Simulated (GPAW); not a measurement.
# TbO (Pm-3m) in GPAW: a series of runs

One crystal, TbO, is run at these levels: r2SCAN+U, r2SCAN; tasks: single point.

All numbers are computed with GPAW 26.7.0; they aren't measurements. Logs are shortened: lines on timing, memory, paths and dates and some standing lists are left out, and cuts for length are marked. The log counts tension as positive stress, the text compression.

## Step 1: The crystal as given

It takes space group Pm-3m (No. 221, cubic). The conventional cell has a = 2.784 Å, b = 2.784 Å, c = 2.784 Å, α = 90.00°, β = 90.00°, γ = 90.00°. Tb (site symmetry m-3m) has 8 O at 2.41 Å as nearest neighbours. Around O (site symmetry m-3m) lie 8 Tb at 2.41 Å.

The cell comes from a database or a generator and needn't be the stable form of this composition.

## Step 2: Single point, r2SCAN+U

run.py reads:

```python
from ase.dft.bandgap import bandgap
from ase.io import read, write
from ase.units import GPa
from gpaw import GPAW, PW

atoms = read('TbO.xyz')

calc = GPAW(mode=PW(800),
            xc='MGGA_X_R2SCAN+MGGA_C_R2SCAN',
            kpts={'size': (7, 7, 7), 'gamma': True},
            occupations={'name': 'methfessel-paxton', 'order': 0, 'width': 0.05},
            setups={'Tb': ':f,3.0'},
            nbands=26,
            convergence={'density': 1e-05, 'energy': 1e-05},
            maxiter=150,
            txt='gpaw.txt')
atoms.calc = calc
energy = atoms.get_potential_energy()
forces = atoms.get_forces()
stress = atoms.get_stress()
calc.write('gs.gpw')
write('result.traj', atoms)
print(f'Energy: {energy:.6f} eV')
print('Forces (eV/A):')
print(forces.round(4))
print('Stress (GPa):', (stress / GPa).round(3))
print('Fermi level:', round(calc.get_fermi_level(), 4), 'eV')
print(f'Gap: {bandgap(calc)[0]:.4f} eV, direct: {bandgap(calc, direct=True)[0]:.4f} eV')
```

TbO.xyz reads:

```xyz
2
Lattice="2.7838380500 0.0000000000 0.0000000000 0.0000000000 2.7838380500 0.0000000000 0.0000000000 0.0000000000 2.7838380500" Properties=species:S:1:pos:R:3 pbc="T T T"
Tb     0.0000000000      0.0000000000      0.0000000000
O      1.3919190250      1.3919190250      1.3919190250
```

Potentials or basis: GPAW PAW data sets (gpaw-data 1.2.1), pw.

Command:

```console
$ OMP_NUM_THREADS=1 python run.py
```

gpaw.txt:

```text
__  _  _
 | _ |_)|_||  |
 |__||  | ||/\| - 26.7.0

Input parameters:
  mode=PW(ecut=800.0),
  convergence={'density': 1e-05, 'energy': 1e-05},
  kpts=MonkhorstPack(size=(7, 7, 7), gamma=True),
  maxiter=150,
  nbands=26,
  occupations=Occupations(name='methfessel-paxton', order=0, width=0.05),
  setups={'Tb': ':f,3.0'},
  xc=XC(name='MGGA_X_R2SCAN+MGGA_C_R2SCAN')

Diagonalizing LCAO Hamiltonian
Converting LCAO to pw mode
   .------.
  /|      |
 * |      |
 | .-O----.
 |/      /
 Tb-----*

Atoms  # Å, Bohr magnetons
|   | symbol |        x |        y |        z |    initial magnetic moments |
|---|--------|----------|----------|----------|-----------------------------|
| 0 |     Tb | 0.000000 | 0.000000 | 0.000000 | ( 0.0000,  0.0000,  0.0000) |
| 1 |      O | 1.391919 | 1.391919 | 1.391919 | ( 0.0000,  0.0000,  0.0000) |

Unit cell  # Å
| periodic |        x |        y |        z |  lengths |    angles |
|----------|----------|----------|----------|----------|-----------|
|      yes | 2.783838 | 0.000000 | 0.000000 | 2.783838 | 90.000000 |
|      yes | 0.000000 | 2.783838 | 0.000000 | 2.783838 | 90.000000 |
|      yes | 0.000000 | 0.000000 | 2.783838 | 2.783838 | 90.000000 |

Number of symmetries: 48
Symmetry operations  # r_c * U_cc + t_c -> r_c
|    | kind |            matrix            |
|----|------|------------------------------|
|  0 |  E   |  1, 0, 0,  0, 1, 0,  0, 0, 1 |
|  1 |  σ   |  1, 0, 0,  0, 1, 0,  0, 0,-1 |
|  2 |  σ   |  1, 0, 0,  0, 0, 1,  0, 1, 0 |
|  3 |  C4  |  1, 0, 0,  0, 0, 1,  0,-1, 0 |
|  4 |  C4  |  1, 0, 0,  0, 0,-1,  0, 1, 0 |
|  5 |  σ   |  1, 0, 0,  0, 0,-1,  0,-1, 0 |
|  6 |  σ   |  1, 0, 0,  0,-1, 0,  0, 0, 1 |
|  7 |  C2  |  1, 0, 0,  0,-1, 0,  0, 0,-1 |
|  8 |  σ   |  0, 1, 0,  1, 0, 0,  0, 0, 1 |
|  9 |  C2  |  0, 1, 0,  1, 0, 0,  0, 0,-1 |
| 10 |  C3  |  0, 1, 0,  0, 0, 1,  1, 0, 0 |
| 11 |  S6  |  0, 1, 0,  0, 0, 1, -1, 0, 0 |
| 12 |  S6  |  0, 1, 0,  0, 0,-1,  1, 0, 0 |
| 13 |  C3  |  0, 1, 0,  0, 0,-1, -1, 0, 0 |
| 14 |  C4  |  0, 1, 0, -1, 0, 0,  0, 0, 1 |
| 15 |  S4  |  0, 1, 0, -1, 0, 0,  0, 0,-1 |
| 16 |  C3  |  0, 0, 1,  1, 0, 0,  0, 1, 0 |
| 17 |  S6  |  0, 0, 1,  1, 0, 0,  0,-1, 0 |
| 18 |  σ   |  0, 0, 1,  0, 1, 0,  1, 0, 0 |
| 19 |  C4  |  0, 0, 1,  0, 1, 0, -1, 0, 0 |
| 20 |  C2  |  0, 0, 1,  0,-1, 0,  1, 0, 0 |
| 21 |  S4  |  0, 0, 1,  0,-1, 0, -1, 0, 0 |
| 22 |  S6  |  0, 0, 1, -1, 0, 0,  0, 1, 0 |
| 23 |  C3  |  0, 0, 1, -1, 0, 0,  0,-1, 0 |
| 24 |  S6  |  0, 0,-1,  1, 0, 0,  0, 1, 0 |
| 25 |  C3  |  0, 0,-1,  1, 0, 0,  0,-1, 0 |
| 26 |  C4  |  0, 0,-1,  0, 1, 0,  1, 0, 0 |
| 27 |  σ   |  0, 0,-1,  0, 1, 0, -1, 0, 0 |
| 28 |  S4  |  0, 0,-1,  0,-1, 0,  1, 0, 0 |
| 29 |  C2  |  0, 0,-1,  0,-1, 0, -1, 0, 0 |
| 30 |  C3  |  0, 0,-1, -1, 0, 0,  0, 1, 0 |
| 31 |  S6  |  0, 0,-1, -1, 0, 0,  0,-1, 0 |
| 32 |  C4  |  0,-1, 0,  1, 0, 0,  0, 0, 1 |
| 33 |  S4  |  0,-1, 0,  1, 0, 0,  0, 0,-1 |
| 34 |  S6  |  0,-1, 0,  0, 0, 1,  1, 0, 0 |
| 35 |  C3  |  0,-1, 0,  0, 0, 1, -1, 0, 0 |
| 36 |  C3  |  0,-1, 0,  0, 0,-1,  1, 0, 0 |
| 37 |  S6  |  0,-1, 0,  0, 0,-1, -1, 0, 0 |
| 38 |  σ   |  0,-1, 0, -1, 0, 0,  0, 0, 1 |
| 39 |  C2  |  0,-1, 0, -1, 0, 0,  0, 0,-1 |
| 40 |  σ   | -1, 0, 0,  0, 1, 0,  0, 0, 1 |
| 41 |  C2  | -1, 0, 0,  0, 1, 0,  0, 0,-1 |
| 42 |  C2  | -1, 0, 0,  0, 0, 1,  0, 1, 0 |
| 43 |  S4  | -1, 0, 0,  0, 0, 1,  0,-1, 0 |
| 44 |  S4  | -1, 0, 0,  0, 0,-1,  0, 1, 0 |
| 45 |  C2  | -1, 0, 0,  0, 0,-1,  0,-1, 0 |
| 46 |  C2  | -1, 0, 0,  0,-1, 0,  0, 0, 1 |
| 47 |  i   | -1, 0, 0,  0,-1, 0,  0, 0,-1 |

BZ-sampling:
  Number of BZ points: 343
  Number of IBZ points: 20

  Monkhorst-Pack size: [7, 7, 7]
  Monkhorst-Pack shift: [0, 0, 0]

K-points  # in reciprocal-cell coordinates
|     |                                coordinates |     weight |
|-----|--------------------------------------------|------------|
|   0 | (  0.00000000,   0.00000000,   0.00000000) | 0.00291545 |
|   1 | (  0.14285714,   0.00000000,   0.00000000) | 0.01749271 |
|   2 | (  0.14285714,   0.14285714,   0.00000000) | 0.03498542 |
|   3 | (  0.14285714,   0.14285714,   0.14285714) | 0.02332362 |
|   4 | (  0.28571429,   0.00000000,   0.00000000) | 0.01749271 |
|   5 | (  0.28571429,   0.14285714,   0.00000000) | 0.06997085 |
|   6 | (  0.28571429,   0.14285714,   0.14285714) | 0.06997085 |
|   7 | (  0.28571429,   0.28571429,   0.00000000) | 0.03498542 |
|   8 | (  0.28571429,   0.28571429,   0.14285714) | 0.06997085 |
|   9 | (  0.28571429,   0.28571429,   0.28571429) | 0.02332362 |
| ... |                                            |            |
|  19 | (  0.42857143,   0.42857143,   0.42857143) | 0.02332362 |

Plane wave coefficients: 1141
Cutoff: 800.0 eV

Spin-components: 1 (collinear spins)
Bands:           26
Projectors:      13
Spin-degeneracy: 2
Datatype:        complex128

Parallelization:
  kpt:    1
  domain: 1
  band:   1

Density:
  Valence electrons: 25.0
  Components: 1
  Grid points: [20 20 20]
  Charge: 0.0  # |e|

Potential:
  Grid points: [20 20 20]

species:
  Tb:
    name:    Terbium
    Z:       65.0
    valence: 19
    core:    46
    charge:  0.0  # [|e|]
    Hubbard: {U: 3.0,  # eV
              l: 3,
              scale: True}
    compensation charges:
      type: gauss
      rc: 0.35  # [Å]
      lmax: 2
    cutoffs:
      filter: 1.17  # [Å]
      core: 1.82  # [Å]
    projectors
    | kind |    occ | energy [eV] | rcut [Å] |
    |------|--------|-------------|----------|
    |   5s |  2.000 |     -47.485 |    1.164 |
    |   6s |  2.000 |      -3.705 |    1.164 |
    |   5p |  6.000 |     -24.831 |    1.164 |
    |   6p |  0.000 |      -1.172 |    1.164 |
    |   5d |  0.000 |      -1.301 |    1.164 |
    |   4f |  9.000 |      -3.024 |    1.164 |
    |    d |        |      25.911 |    1.164 |
    |    f |        |      24.187 |    1.164 |

    Using partial waves for Tb as LCAO basis

  O:
    name:    Oxygen
    Z:       8.0
    valence: 6
    core:    2
    charge:  0.0  # [|e|]
    compensation charges:
      type: gauss
      rc: 0.21  # [Å]
      lmax: 2
    cutoffs:
      filter: 1.17  # [Å]
      core: 0.83  # [Å]
    projectors
    | kind |    occ | energy [eV] | rcut [Å] |
    |------|--------|-------------|----------|
    |   2s |  2.000 |     -23.961 |    0.688 |
    |   2p |  4.000 |      -9.029 |    0.598 |
    |    s |        |       3.251 |    0.688 |
    |    p |        |      18.182 |    0.598 |
    |    d |        |       0.000 |    0.619 |

    Using partial waves for O as LCAO basis

Reference energy: -320656.098918  # eV

eigensolver:
  PPCG
  Converge bands: occupied
  niter=2

density mixing:
  MSR1-Mixer
  Pratt-step length: 0.05
  Maximum mixing coefficient: 0.75
  Old densities: 10
  SVD Regularization: 0.005
  Good broyden scale: 1.0
  Trust region scale: 1.0
  Backstep threshold: 4.0
  History deletion threshold: 6.0
  Fourier metric: weight=20.0, sigma=0.015

occupation numbers:
  Methfessel-Paxton:
    width: 0.0500  # eV
    order: 0

poisson solver:
  ecut: 6400.0  # eV

xc functional:
  name: MGGA_X_R2SCAN+MGGA_C_R2SCAN with 2 nearest neighbor stencil

convergence criteria:
- Maximum integral of absolute [dens]ity change: 1e-05 electrons / valence electron
- Maximum [total energy] change in last 3 cyles: 1e-05 eV / valence electron
- Maximum integral of absolute [eigenst]ate change: 4e-08 eV^2 / valence electron
maximum number of iterations: 150

SCF iterations
|iter     | |      energy | eigst |  dens |
|---------|-|-------------|-------|-------|
|iter:   1| |  -34.950617 | +0.08 |       |
|iter:   2| |  -20.302841 | -0.99 | -0.68 |
|iter:   3| |  -19.853998 | -2.18 | -1.16 |
|iter:   4| |  -19.843611 | -1.77 | -1.33 |
|iter:   5| |  -20.014848 | -3.27 | -1.48 |
|iter:   6| |  -20.318993 | -2.62 | -1.55 |
|iter:   7| |  -20.733683 | -2.83 | -1.91 |
|iter:   8| |  -20.760779 | -3.84 | -2.26 |
|iter:   9| |  -20.780504 | -4.65 | -2.73 |
|iter:  10| |  -20.782484 | -5.41 | -3.05 |
|iter:  11| |  -20.782484 | -6.10 | -3.19 |
|iter:  12| |  -20.782449c| -5.34 | -3.32 |
|iter:  13| |  -20.782429c| -6.20 | -3.24 |
|iter:  14| |  -20.782434c| -6.75 | -3.63 |
|iter:  15| |  -20.782435c| -8.35c| -4.42 |
|iter:  16| |  -20.782437c| -8.42c| -4.67 |
|iter:  17| |  -20.782437c| -8.00c| -5.23c|

Converged in 17 steps
Energy contributions relative to reference atoms: (reference = -320656.098918)

Energy contributions:
  Kinetic:         -11.140927
  Coulomb:          17.547881
  Zero:              0.248170
  External:          0.000000
  Xc:              -27.428161
  Entropy:          -0.018798
  Spinorbit:         0.000000
  ----------------------------
  Free energy:     -20.791836
  Extrapolated:    -20.782437

dipole moment: (-14.839651, -14.839651, -14.839651)  # |e|*Ang

Fermi level: 16.792
Eigenvalues  # (at kpt = [0.000, 0.000, 0.000])
| band index |      eig [eV] | occ [0-2] |
|------------|---------------|-----------|
|          0 |       -29.120 |     2.000 |
|        ... |               |           |
|          8 |        15.191 |     2.000 |
|          9 |        15.191 |     2.000 |
|         10 |        16.133 |     2.000 |
|         11 |        16.133 |     2.000 |
|         12 |        16.133 |     2.000 |
|         13 |        16.571 |     2.000 |
[... 8 lines left out ...]
|         22 |        36.987 |     0.000 |
|         23 |        41.329 |     0.000 |
|        ... |               |           |
|         25 |        41.330 |     0.000 |

No gap
No difference between direct/indirect transitions

Forces  # eV/Ang
|        x |        y |       z |
|----------|----------|---------|
| -0.00000 |  0.00000 | 0.00000 |  # Tb   0
| -0.00000 | -0.00000 | 0.00000 |  # O    1

Stress tensor  # eV/Ang^3
|         x |         y |         z |
|-----------|-----------|-----------|
| -0.263591 | -0.000000 |  0.000000 |
| -0.000000 | -0.263591 |  0.000000 |
|  0.000000 |  0.000000 | -0.263591 |

# Writing to gs.gpw (mode='')
```

Wall time 37 s (1 thread of Arm Neoverse V2, shared host); peak memory 0.95 GiB.

Results:

* Free energy: -20.7918 eV
* Pressure: 42.2 GPa
* Band gap on the k mesh: none (metal or under the smearing width)

Levels at points of the mesh, in eV from the Fermi level:
| k point | band 9 | band 10 | band 11 | band 12 | band 13 | band 14 | band 15 | band 16 | band 17 | band 18 |
| --- | --- | --- | --- | --- | --- | --- | --- | --- | --- | --- |
| (0.00, 0.00, 0.00) | -1.60 | -1.60 | -0.66 | -0.66 | -0.66 | -0.22 | -0.22 | -0.22 | 1.31 | 4.92 |

Caveat: one-centre terms of the f shell are cut off; the pressure on the cell as given is tens of GPa; the PAW data sets were made with another functional, which shifts forces and pressure a little; an odd number of electrons without spin polarisation forces a metal; a magnetic or distorted state may lie lower; the run has no spin polarisation; U without spin polarisation on a metal has little footing.

## Step 3: Single point, r2SCAN, collinear spin, zero start

run.py, as its differences from that of step 2:

```diff
@@ -6,2 +6,3 @@
 atoms = read('TbO.xyz')
+atoms.set_initial_magnetic_moments([0.0, 0.0])
 
@@ -11,3 +12,3 @@
             occupations={'name': 'methfessel-paxton', 'order': 0, 'width': 0.05},
-            setups={'Tb': ':f,3.0'},
+            spinpol=True,
             nbands=26,
@@ -26,2 +27,3 @@
 print('Stress (GPa):', (stress / GPa).round(3))
+print('Moments:', calc.get_magnetic_moments().round(3))
 print('Fermi level:', round(calc.get_fermi_level(), 4), 'eV')
```

TbO.xyz is that of step 2.

Potentials or basis: GPAW PAW data sets (gpaw-data 1.2.1), pw.

Command:

```console
$ OMP_NUM_THREADS=1 python run.py
```

gpaw.txt:

```text
__  _  _
 | _ |_)|_||  |
 |__||  | ||/\| - 26.7.0

Input parameters:
  mode=PW(ecut=800.0),
  convergence={'density': 1e-05, 'energy': 1e-05},
  kpts=MonkhorstPack(size=(7, 7, 7), gamma=True),
  maxiter=150,
  nbands=26,
  occupations=Occupations(name='methfessel-paxton', order=0, width=0.05),
  spinpol=True,
  xc=XC(name='MGGA_X_R2SCAN+MGGA_C_R2SCAN')

Diagonalizing LCAO Hamiltonian
Converting LCAO to pw mode
   .------.
  /|      |
 * |      |
 | .-O----.
 |/      /
 Tb-----*

Atoms  # Å, Bohr magnetons
|   | symbol |        x |        y |        z |    initial magnetic moments |
|---|--------|----------|----------|----------|-----------------------------|
| 0 |     Tb | 0.000000 | 0.000000 | 0.000000 | ( 0.0000,  0.0000,  0.0000) |
| 1 |      O | 1.391919 | 1.391919 | 1.391919 | ( 0.0000,  0.0000,  0.0000) |

Unit cell  # Å
[... 228 lines left out ...]

Total magnetic moment: (0.000000, 0.000000, -0.000037)

Local magnetic moments
|        x |        y |         z |
|----------|----------|-----------|
| 0.000000 | 0.000000 | -0.000036 |  # Tb   0
| 0.000000 | 0.000000 | -0.000000 |  # O    1

Fermi level: 16.429
Eigenvalues  # (at kpt = [0.000, 0.000, 0.000])
| band index |      eig [eV] | occ [0-1] |      eig [eV] | occ [0-1] |
|------------|---------------|-----------|---------------|-----------|
|          0 |       -29.305 |     1.000 |       -29.305 |     1.000 |
|        ... |               |           |               |           |
|          6 |        12.307 |     1.000 |        12.307 |     1.000 |
|          7 |        12.307 |     1.000 |        12.307 |     1.000 |
|          8 |        15.080 |     1.000 |        15.080 |     1.000 |
|          9 |        15.080 |     1.000 |        15.080 |     1.000 |
|         10 |        16.164 |     1.000 |        16.163 |     1.000 |
|         11 |        16.164 |     1.000 |        16.163 |     1.000 |
[... 8 lines left out ...]
|         20 |        26.510 |     0.000 |        26.510 |     0.000 |
|         21 |        36.973 |     0.000 |        36.973 |     0.000 |
|        ... |               |           |               |           |
|         25 |        41.359 |     0.000 |        41.359 |     0.000 |

No gap
No difference between direct/indirect transitions

Forces  # eV/Ang
|        x |        y |        z |
|----------|----------|----------|
|  0.00000 |  0.00000 |  0.00000 |  # Tb   0
| -0.00000 | -0.00000 | -0.00000 |  # O    1

Stress tensor  # eV/Ang^3
|         x |         y |         z |
|-----------|-----------|-----------|
| -0.215617 |  0.000000 |  0.000000 |
|  0.000000 | -0.215617 |  0.000000 |
|  0.000000 |  0.000000 | -0.215617 |

# Writing to gs.gpw (mode='')
```

stdout:

```text
Energy: -24.138947 eV
Forces (eV/A):
[[ 0.  0.  0.]
 [-0. -0. -0.]]
Stress (GPa): [-34.546 -34.546 -34.546   0.      0.      0.   ]
Moments: [-0. -0.]
Fermi level: 16.4286 eV
Gap: 0.0000 eV, direct: 0.0000 eV
```

Run time: 62 s. Hardware: 1 thread of Arm Neoverse V2, shared host; peak memory 0.96 GiB.

Results:

| Property | Result |
| --- | --- |
| Free energy | -24.1530 eV |
| Pressure | 34.5 GPa |
| Band gap on the k mesh | none (metal or under the smearing width) |
| Net moment | 0.00 μB per cell |

Levels at points of the mesh, in eV from the Fermi level:
Spin up:
| k point | band 10 | band 11 | band 12 | band 13 | band 14 | band 15 | band 16 | band 17 |
| --- | --- | --- | --- | --- | --- | --- | --- | --- |
| (0.00, 0.00, 0.00) | -1.35 | -0.27 | -0.27 | -0.27 | -0.02 | 0.44 | 0.44 | 0.44 |
Spin down:
| k point | band 10 | band 11 | band 12 | band 13 | band 14 | band 15 | band 16 | band 17 |
| --- | --- | --- | --- | --- | --- | --- | --- | --- |
| (0.00, 0.00, 0.00) | -1.35 | -0.27 | -0.27 | -0.27 | -0.02 | 0.44 | 0.44 | 0.44 |

Caveat: one-centre terms of the f shell are cut off; the magnetic or orbital state may not be the lowest; the run has no moments, though such compounds are often magnetic; a magnetic state may lie lower; the pressure on the cell as given is tens of GPa; the PAW data sets were made with another functional, which shifts forces and pressure a little; spin-orbit coupling is left out, which moves the levels of the heavy elements; without U or exact exchange the f levels are misplaced, which can close gaps and shift moments and volumes. With open d or f shells a metallic result of r2SCAN can be an artefact of self-interaction; +U or a hybrid may open a gap.
